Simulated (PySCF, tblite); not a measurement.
# C6H7NO: deprotonation

Aim: compute the deprotonation of C6H7NO (`Nc1cccc(O)c1`).

Computed with tblite 0.8.0 and PySCF 2.14.0 and routines of our own; the level stands in each step. Atoms count from 0.

### 1 The starting structure

15 atoms, charge 0, multiplicity 1; geometry from: start built from the parent or by distance geometry.

### 2 Optimising the geometry with GFN2-xTB

Job settings and geometry (Å):

```
{"job": {"kind": "relax", "xc": "GFN2-xTB", "basis": "xTB"}, "charge": 0, "multiplicity": 1}
N      2.281000    -0.225900     1.047400
C      0.970300     0.020000     0.447500
C      0.408500     1.248600     0.649000
C     -0.853700     1.494000     0.061700
C     -1.489500     0.474200    -0.628200
C     -0.929600    -0.764500    -0.833700
O     -1.519100    -1.781900    -1.549100
C      0.349200    -0.972000    -0.247100
H      2.387900    -0.030300     2.086500
H      3.062700    -0.576500     0.477100
H      0.900500     2.034600     1.213500
H     -1.386700     2.418000     0.174000
H     -2.483400     0.648500    -1.073600
H     -2.492000    -2.032000    -1.476500
H      0.785200    -1.938600    -0.392400
```

The run is started by

```console
OMP_NUM_THREADS=1 python redox_run.py task.json out
```

One launch serves the whole session: the jobs run in the order shown.

Standard output:

```text
step      E/eV     max force
  0    -635.52433    3.517
  1    -635.80694    1.276
  2    -635.89583    0.903
  3    -635.96638    0.758
  4    -636.02065    0.686
  5    -636.06757    0.680
  6    -636.09299    0.447
  7    -636.11842    0.406
  8    -636.14514    0.509
  9    -636.17033    0.509
 10    -636.19840    0.492
 11    -636.23321    0.504
 12    -636.27750    0.673
 13    -636.32583    0.663
 14    -636.36341    0.475
 15    -636.38178    0.503
 16    -636.38213    0.846
 17    -636.40875    0.358
 18    -636.42061    0.301
 19    -636.43432    0.317
 20    -636.44334    0.282
 21    -636.45665    0.254
 22    -636.46880    0.283
 23    -636.46627    0.731
 24    -636.48056    0.210
 25    -636.48425    0.197
 26    -636.49342    0.139
 27    -636.49621    0.119
 28    -636.49989    0.134
 29    -636.50110    0.112
 30    -636.50215    0.064
 31    -636.50293    0.065
 32    -636.50376    0.070
 33    -636.50455    0.073
 34    -636.50542    0.075
 35    -636.50624    0.066
 36    -636.50691    0.051
 37    -636.50750    0.056
 38    -636.50813    0.070
 39    -636.50882    0.062
 40    -636.50932    0.038
 41    -636.50955    0.036
 42    -636.50966    0.024
 43    -636.50976    0.020
 44    -636.50989    0.027
 45    -636.50999    0.029
 46    -636.51006    0.021
 47    -636.51010    0.012
 48    -636.51014    0.015
 49    -636.51018    0.016
 50    -636.51021    0.016
 51    -636.51024    0.012
 52    -636.51027    0.014
 53    -636.51029    0.015
 54    -636.51031    0.011
 55    -636.51031    0.007
```

Step by step: (not every step is listed)

| step | energy from step 0 (eV) | largest force (eV/Å) |
| --- | --- | --- |
| 0 | 0.0000 | 3.5171 |
| 1 | -0.2826 | 1.2762 |
| 2 | -0.3715 | 0.9026 |
| 3 | -0.4420 | 0.7575 |
| 4 | -0.4963 | 0.6862 |
| 5 | -0.5432 | 0.6798 |
| 6 | -0.5687 | 0.4469 |
| 7 | -0.5941 | 0.4063 |
| 8 | -0.6208 | 0.5087 |
| 12 | -0.7532 | 0.6726 |
| 16 | -0.8578 | 0.8458 |
| 20 | -0.9190 | 0.2816 |
| 24 | -0.9562 | 0.2101 |
| 28 | -0.9756 | 0.1344 |
| 32 | -0.9794 | 0.0705 |
| 36 | -0.9826 | 0.0514 |
| 40 | -0.9850 | 0.0385 |
| 44 | -0.9856 | 0.0274 |
| 48 | -0.9858 | 0.0153 |
| 50 | -0.9859 | 0.0156 |
| 51 | -0.9859 | 0.0124 |
| 52 | -0.9859 | 0.0136 |
| 53 | -0.9860 | 0.0154 |
| 54 | -0.9860 | 0.0112 |
| 55 | -0.9860 | 0.0075 |

Close pairs (by a distance rule), those that changed most:

| bond | before (Å) | after (Å) | change (Å) |
| --- | --- | --- | --- |
| N0–C1 | 1.462 | 1.380 | -0.083 |
| N0–H8 | 1.063 | 1.007 | -0.056 |
| O6–H13 | 1.007 | 0.965 | -0.043 |
| C5–C7 | 1.422 | 1.386 | -0.036 |
| C2–C3 | 1.414 | 1.379 | -0.034 |
| C1–C2 | 1.366 | 1.397 | +0.031 |
| C1–C7 | 1.361 | 1.392 | +0.031 |
| N0–H9 | 1.029 | 1.007 | -0.022 |

The next job starts from the end point, and lists it.

### 3 Vibrational analysis with GFN2-xTB

Job settings and geometry (Å):

```
{"job": {"kind": "ir", "xc": "GFN2-xTB", "basis": "xTB"}, "charge": 0, "multiplicity": 1}
N      2.196473    -0.257703     1.141845
C      0.985255    -0.017528     0.526706
C      0.335108     1.207775     0.689771
C     -0.910860     1.409591     0.133332
C     -1.533175     0.410770    -0.595487
C     -0.890107    -0.809631    -0.764845
O     -1.451349    -1.828391    -1.477508
C      0.362036    -1.021373    -0.208701
H      2.736618     0.551306     1.401667
H      2.736584    -1.026306     0.779368
H      0.814425     1.992315     1.256424
H     -1.407027     2.360120     0.263902
H     -2.509007     0.574504    -1.032162
H     -2.315678    -1.552656    -1.805006
H      0.841877    -1.976814    -0.353131
```

Standard output:

```text
mode    cm-1     km/mol
  1     208.1      7.00
  2     217.0      1.18
  3     305.6     10.21
  4     367.1     12.18
  5     419.7     24.53
  6     423.4    125.34
  7     435.9      8.00
  8     494.5     18.71
  9     514.5     83.31
 10     537.1    259.04
 11     588.8     26.38
 12     651.4     18.68
 13     749.1      6.72
 14     775.6     61.88
 15     845.9      3.32
 16     853.5      3.09
 17     914.9      0.07
 18     980.2     38.08
 19     986.9      0.30
 20    1041.7     31.93
 21    1131.3     11.12
 22    1148.0    155.21
 23    1178.3     47.37
 24    1200.4     37.53
 25    1283.0     49.28
 26    1335.7     70.95
 27    1355.0     69.52
 28    1469.1      1.62
 29    1482.3     55.37
 30    1515.6    144.98
 31    1591.6     91.53
 32    1619.7    242.80
 33    3061.2     35.25
 34    3076.2     39.78
 35    3088.9     68.52
 36    3101.2     21.59
 37    3461.8      2.01
 38    3516.1      0.41
 39    3523.6     17.77
ZPE 307.739  H(298)-E 328.772  G(298)-E 227.195 kJ/mol  S 340.69 J/(mol K)
```

Hardware: 1 thread of Arm Neoverse V2, shared host.

The strongest bands and the atoms that carry them (share of the mass-weighted mode):

```csv
cm⁻¹,km/mol,atoms
423,125.3,H13 68 %
514,83.3,"N0 18 %, O6 18 %, C7 14 %, C5 11 %"
537,259.0,"H9 30 %, H8 28 %, N0 10 %"
1148,155.2,"H13 51 %, H14 20 %"
1336,71.0,"C1 27 %, C5 16 %, C3 12 %"
1516,145.0,"H9 22 %, H8 21 %, N0 17 %, C1 16 %"
1592,91.5,"C4 27 %, C1 23 %, C5 17 %, C2 13 %"
1620,242.8,"C7 24 %, C3 21 %, C2 17 %, C5 16 %"
```

### 4 Optimising the geometry at PBE0-D3(BJ)/ma-def2-SVP

The job, as its differences from that of step 3:

```diff
@@ -1,2 +1,2 @@
-{"job": {"kind": "ir", "xc": "GFN2-xTB", "basis": "xTB"}, "charge": 0, "multiplicity": 1}
+{"job": {"xc": "PBE0", "basis": "ma-def2-SVP", "d3": "d3bj", "grid": 1, "kind": "geom"}, "charge": 0, "multiplicity": 1}
 N      2.196473    -0.257703     1.141845
```

Standard output:

```text
step   0  E = -362.18081201  max force = 0.008762
step   1  E = -362.18198900  max force = 0.001532
step   2  E = -362.18200213  max force = 0.000216
optimisation converged
```

It took 40 s on 1 thread of Arm Neoverse V2, shared host; peak memory 0.72 GiB.

Along the way:

```csv
step,energy from step 0 (eV),largest force component (eV/Å)
0,0.0000,0.4506
1,-0.0320,0.0788
2,-0.0324,0.0111
```

Close pairs (by a distance rule), those that changed most:

```
  bond  before (Å)  after (Å)  change (Å)
C7–H14       1.079      1.092      +0.013
C3–H11       1.080      1.093      +0.013
C2–H10       1.080      1.093      +0.013
C4–H12       1.082      1.093      +0.012
 C1–C2       1.397      1.407      +0.011
 C2–C3       1.379      1.390      +0.010
 C3–C4       1.384      1.394      +0.010
 C1–C7       1.392      1.402      +0.010
```

The end geometry stands in the next job.

```
                         at the end point                value
  point group (found at 0.08 Å tolerance)                   C1
rotational constants (GHz, main isotopes)  3.746, 1.831, 1.230
                        dipole moment (D)                 1.19
```

### 5 Single point (C₆H₇NO): wB97X-D3(BJ)/ma-def2-TZVP

Geometry: PBE0-D3(BJ)/ma-def2-SVP.

Job settings and geometry (Å):

```
{"job": {"kind": "sp", "xc": "wB97X", "basis": "ma-def2-TZVP", "d3": "d3bj", "grid": 2}, "charge": 0, "multiplicity": 1}
N      2.227916    -0.246654     1.104817
C      0.995834    -0.018506     0.522436
C      0.347377     1.220161     0.681637
C     -0.910383     1.418964     0.125188
C     -1.555173     0.411426    -0.591254
C     -0.910883    -0.820571    -0.744830
O     -1.475230    -1.848691    -1.423403
C      0.352459    -1.035377    -0.196177
H      2.774201     0.564627     1.358737
H      2.776544    -1.014257     0.742682
H      0.833359     2.019712     1.246019
H     -1.405277     2.385085     0.252454
H     -2.544823     0.577983    -1.025457
H     -2.338058    -1.581596    -1.754832
H      0.825137    -2.010332    -0.333850
```

Standard output:

```text
coarse grid: 13008 points
cycle   1  E = -363.0523616546  dE =  1.848e+00  |g| = 6.073e-01  |ddm| = 4.952e+00
cycle   2  E = -363.0825857730  dE = -3.022e-02  |g| = 5.506e-01  |ddm| = 1.936e+00
cycle   3  E = -363.1307272163  dE = -4.814e-02  |g| = 7.421e-02  |ddm| = 7.146e-01
cycle   4  E = -363.1317457074  dE = -1.018e-03  |g| = 2.983e-02  |ddm| = 1.585e-01
cycle   5  E = -363.1319519625  dE = -2.063e-04  |g| = 5.886e-03  |ddm| = 5.651e-02
cycle   6  E = -363.1319613931  dE = -9.431e-06  |g| = 1.770e-03  |ddm| = 1.880e-02
final grid: 127056 points
cycle   7  E = -363.1101097124  dE = -5.992e-05  |g| = 4.308e-03  |ddm| = 1.474e-01
cycle   8  E = -363.1101102886  dE = -5.763e-07  |g| = 4.147e-03  |ddm| = 1.352e-02
cycle   9  E = -363.1101133931  dE = -3.104e-06  |g| = 4.525e-04  |ddm| = 4.391e-03
cycle  10  E = -363.1101134421  dE = -4.893e-08  |g| = 1.891e-04  |ddm| = 1.399e-03
cycle  11  E = -363.1101134511  dE = -8.996e-09  |g| = 4.351e-05  |ddm| = 4.255e-04
converged SCF energy = -363.1101134511
```

It took 34 s on 1 thread of Arm Neoverse V2, shared host; peak memory 1.4 GiB.

The fields below are evaluated on a grid from the run's orbitals.

Frontier orbitals at wB97X/ma-def2-TZVP, with the share of their density that lies nearest to each atom:

```
orbital  energy (eV)                                                          lies on
   HOMO        -8.02                         C2, C4 about 21 % each; N0 19 %; C1 12 %
   LUMO         1.05  H8, H9 about 17 % each; H10, H12, H13 about 11 % each; H11 10 %
```

ELF in a plane through or near 15 of the atoms.

Ten even steps from ' ' (0.00) to '@' (1.00):
```
                                                        
                                                        
                              ::::                      
                            ##@@@@##                    
                ==####..  ..@@@@@@@@--                  
              ==@@@@@@%%....%%@@@@##                    
              ::@@@@@@@@++**--::**--..--##%%==          
                ..**%%--==%%++::%%****@@@@@@@@--        
        --##**--  ..++++--++++**##..++@@@@@@@@--        
      ..##@@@@@@==--++**##::  ::**==++####**::          
        --##%%##..%%++--++**--====##++                  
          ::****==**==**%%..--@@....**==##@@##==        
          --%%@@@@++  ::++--::##==####**@@@@%%++        
          ==%%@@@@--  ++@@@@%%::  ****++##**==..        
          ..==**==    %%@@@@@@..  **%%%%++::            
                      ##@@@@##    ::====..              
                        ....                            
                                                        
                                                        
                                                        
```
The map spans 11.5 Å across and 10.5 Å up, centred on the molecule. Atoms in the plane (x, y in Å): N0 (-2.4, -0.6), C1 (-1.1, -0.2), C2 (-0.8, 1.2), C3 (0.6, 1.6), C4 (1.6, 0.7), C5 (1.2, -0.7), O6 (2.2, -1.7), C7 (-0.1, -1.1), H8 (-3.1, 0.1), H9 (-2.6, -1.5), H10 (-1.6, 2.0), H11 (0.8, 2.7), H12 (2.6, 1.0), H13 (3.1, -1.3), H14 (-0.3, -2.2).

log10 of the density (e/Å³) in the same plane.

Values, 10 rows by 14 columns:
```
-4.0 -4.0 -4.0 -4.0 -4.0 -4.0 -4.0 -4.0 -4.0 -4.0 -4.0 -4.0 -4.0 -4.0
-4.0 -4.0 -4.0 -4.0 -3.8 -3.5 -3.3 -2.5 -2.4 -3.0 -4.0 -4.0 -4.0 -4.0
-4.0 -4.0 -4.0 -3.1 -2.2 -1.7 -1.8 -0.9 -0.6 -1.8 -3.2 -3.8 -4.0 -4.0
-4.0 -4.0 -3.4 -2.4 -1.1  0.3 -0.1  0.2  0.0 -1.0 -1.3 -2.1 -3.4 -4.0
-4.0 -3.4 -2.0 -1.2 -1.2 -0.2  0.5 -0.1  0.3  0.3 -0.1 -1.4 -2.9 -4.0
-4.0 -3.1 -1.4  0.1  0.6  0.3  0.3 -0.3  0.3 -0.2 -1.1 -1.8 -2.9 -4.0
-4.0 -3.5 -1.9 -0.3  0.2 -0.7  0.0  0.4  0.0  0.6  0.3 -0.7 -2.5 -4.0
-4.0 -4.0 -2.9 -1.9 -1.7 -1.7 -0.4 -0.6 -1.3 -0.3 -0.7 -1.9 -3.3 -4.0
-4.0 -4.0 -4.0 -4.0 -3.7 -3.1 -2.5 -2.5 -2.9 -2.5 -2.7 -3.4 -4.0 -4.0
-4.0 -4.0 -4.0 -4.0 -4.0 -4.0 -4.0 -4.0 -4.0 -4.0 -4.0 -4.0 -4.0 -4.0
```
The map spans 11.5 Å across and 10.5 Å up, centred on the molecule. Atoms in the plane (x, y in Å): N0 (-2.4, -0.6), C1 (-1.1, -0.2), C2 (-0.8, 1.2), C3 (0.6, 1.6), C4 (1.6, 0.7), C5 (1.2, -0.7), O6 (2.2, -1.7), C7 (-0.1, -1.1), H8 (-3.1, 0.1), H9 (-2.6, -1.5), H10 (-1.6, 2.0), H11 (0.8, 2.7), H12 (2.6, 1.0), H13 (3.1, -1.3), H14 (-0.3, -2.2).

On the surface of density 0.002 e/bohr³ the electrostatic potential runs from -1.24 V near O6 to 2.41 V near H13.

### 6 Optimising the geometry with GFN2-xTB

This step treats C₆H₆NO−, `Nc1cccc([O-])c1`.

Job settings and geometry (Å):

```
{"job": {"kind": "relax", "xc": "GFN2-xTB", "basis": "xTB"}, "charge": -1, "multiplicity": 1}
N      2.244200    -0.252800     1.099500
C      0.985100    -0.009900     0.499400
C      0.364800     1.212500     0.684800
C     -0.912900     1.433600     0.104600
C     -1.558400     0.407600    -0.579900
C     -0.921900    -0.822300    -0.753600
O     -1.474800    -1.842900    -1.434400
C      0.363900    -1.026400    -0.191200
H      2.783200     0.557800     1.357500
H      2.767200    -1.016900     0.748000
H      0.826400     2.015700     1.239100
H     -1.413700     2.378400     0.252300
H     -2.556000     0.580300    -1.008900
H      0.832600    -2.012300    -0.342700
```

Standard output:

```text
step      E/eV     max force
  0    -627.66646    4.645
  1    -627.86742    2.135
  2    -627.91709    0.443
  3    -627.92869    0.407
  4    -627.95077    0.334
  5    -627.95714    0.225
  6    -627.96371    0.160
  7    -627.96660    0.136
  8    -627.96906    0.123
  9    -627.97029    0.077
 10    -627.97112    0.068
 11    -627.97180    0.067
 12    -627.97244    0.075
 13    -627.97290    0.051
 14    -627.97319    0.040
 15    -627.97343    0.047
 16    -627.97369    0.045
 17    -627.97396    0.042
 18    -627.97424    0.041
 19    -627.97452    0.044
 20    -627.97475    0.042
 21    -627.97491    0.040
 22    -627.97505    0.032
 23    -627.97518    0.028
 24    -627.97531    0.027
 25    -627.97542    0.023
 26    -627.97549    0.021
 27    -627.97554    0.019
 28    -627.97560    0.019
 29    -627.97566    0.020
 30    -627.97571    0.018
 31    -627.97575    0.015
 32    -627.97579    0.014
 33    -627.97582    0.011
 34    -627.97584    0.009
```

Relaxation path: (not every step is listed)

| step | energy from step 0 (eV) | largest force (eV/Å) |
| --- | --- | --- |
| 0 | 0.0000 | 4.6454 |
| 1 | -0.2010 | 2.1349 |
| 2 | -0.2506 | 0.4429 |
| 3 | -0.2622 | 0.4066 |
| 4 | -0.2843 | 0.3342 |
| 5 | -0.2907 | 0.2247 |
| 6 | -0.2972 | 0.1599 |
| 7 | -0.3001 | 0.1357 |
| 8 | -0.3026 | 0.1226 |
| 10 | -0.3047 | 0.0682 |
| 12 | -0.3060 | 0.0747 |
| 14 | -0.3067 | 0.0402 |
| 16 | -0.3072 | 0.0446 |
| 18 | -0.3078 | 0.0411 |
| 20 | -0.3083 | 0.0417 |
| 22 | -0.3086 | 0.0323 |
| 24 | -0.3089 | 0.0275 |
| 26 | -0.3090 | 0.0211 |
| 28 | -0.3091 | 0.0189 |
| 29 | -0.3092 | 0.0197 |
| 30 | -0.3093 | 0.0176 |
| 31 | -0.3093 | 0.0151 |
| 32 | -0.3093 | 0.0142 |
| 33 | -0.3094 | 0.0112 |
| 34 | -0.3094 | 0.0092 |

Close pairs (by a distance rule), those that changed most:

| bond | before (Å) | after (Å) | change (Å) |
| --- | --- | --- | --- |
| C5–O6 | 1.346 | 1.261 | -0.084 |
| C4–C5 | 1.396 | 1.433 | +0.037 |
| C2–C3 | 1.421 | 1.390 | -0.031 |
| N0–H9 | 0.990 | 1.013 | +0.023 |
| C3–C4 | 1.392 | 1.371 | -0.021 |
| C7–H13 | 1.102 | 1.086 | -0.016 |
| C4–H12 | 1.100 | 1.085 | -0.014 |
| C5–C7 | 1.418 | 1.430 | +0.012 |

The next job starts from the end point, and lists it.

### 7 Infrared spectrum with GFN2-xTB

Job settings and geometry (Å):

```
{"job": {"kind": "ir", "xc": "GFN2-xTB", "basis": "xTB"}, "charge": -1, "multiplicity": 1}
N      2.220100    -0.261657     1.172260
C      0.962098    -0.027109     0.543369
C      0.344644     1.211798     0.702452
C     -0.906389     1.402171     0.128514
C     -1.528574     0.411169    -0.586156
C     -0.932068    -0.876300    -0.783719
O     -1.484470    -1.794024    -1.449597
C      0.352032    -1.030017    -0.173207
H      2.775048     0.584904     1.226674
H      2.737240    -0.992654     0.697937
H      0.833123     2.002616     1.262428
H     -1.395316     2.367923     0.249597
H     -2.503626     0.589220    -1.027773
H      0.855860    -1.985415    -0.288114
```

Standard output:

```text
mode    cm-1     km/mol
  1     189.8      8.21
  2     207.0      3.50
  3     242.3     25.15
  4     321.3      4.23
  5     406.9      1.73
  6     466.3      5.76
  7     497.9      3.52
  8     516.8      1.68
  9     568.2     22.25
 10     653.6     11.40
 11     733.2     19.25
 12     745.3     34.24
 13     782.7     18.81
 14     826.9    114.71
 15     836.5    181.88
 16     901.9      0.43
 17     954.8      7.93
 18     989.0     14.69
 19    1071.5      1.32
 20    1120.9      0.58
 21    1181.9     15.98
 22    1209.9    111.20
 23    1247.1      7.13
 24    1300.9      1.93
 25    1396.9     67.68
 26    1481.2     26.36
 27    1528.0     17.50
 28    1543.0    130.63
 29    1563.6    167.87
 30    1630.1    637.98
 31    2948.5    143.68
 32    2996.0    285.20
 33    3001.8    154.33
 34    3017.2     90.20
 35    3370.8     47.36
 36    3417.8     18.02
ZPE 274.348  H(298)-E 294.799  G(298)-E 193.778 kJ/mol  S 338.83 J/(mol K)
```

Which atoms move in the most intense modes:

```
cm⁻¹  km/mol                                 atoms
 827   114.7  H13 24 %, H12 20 %, H8 13 %, H9 13 %
 836   181.9   H13 23 %, H8 18 %, H9 18 %, N0 12 %
1543   130.6    C2 25 %, C1 20 %, H8 15 %, H9 11 %
1564   167.9    C5 37 %, O6 18 %, C3 15 %, C1 12 %
1630   638.0    C5 23 %, C4 18 %, C7 17 %, C3 16 %
2948   143.7                              H11 87 %
2996   285.2                    H10 61 %, H13 28 %
3002   154.3          H13 58 %, H10 19 %, H12 16 %
```

(Part 1 of 4 ends here.)
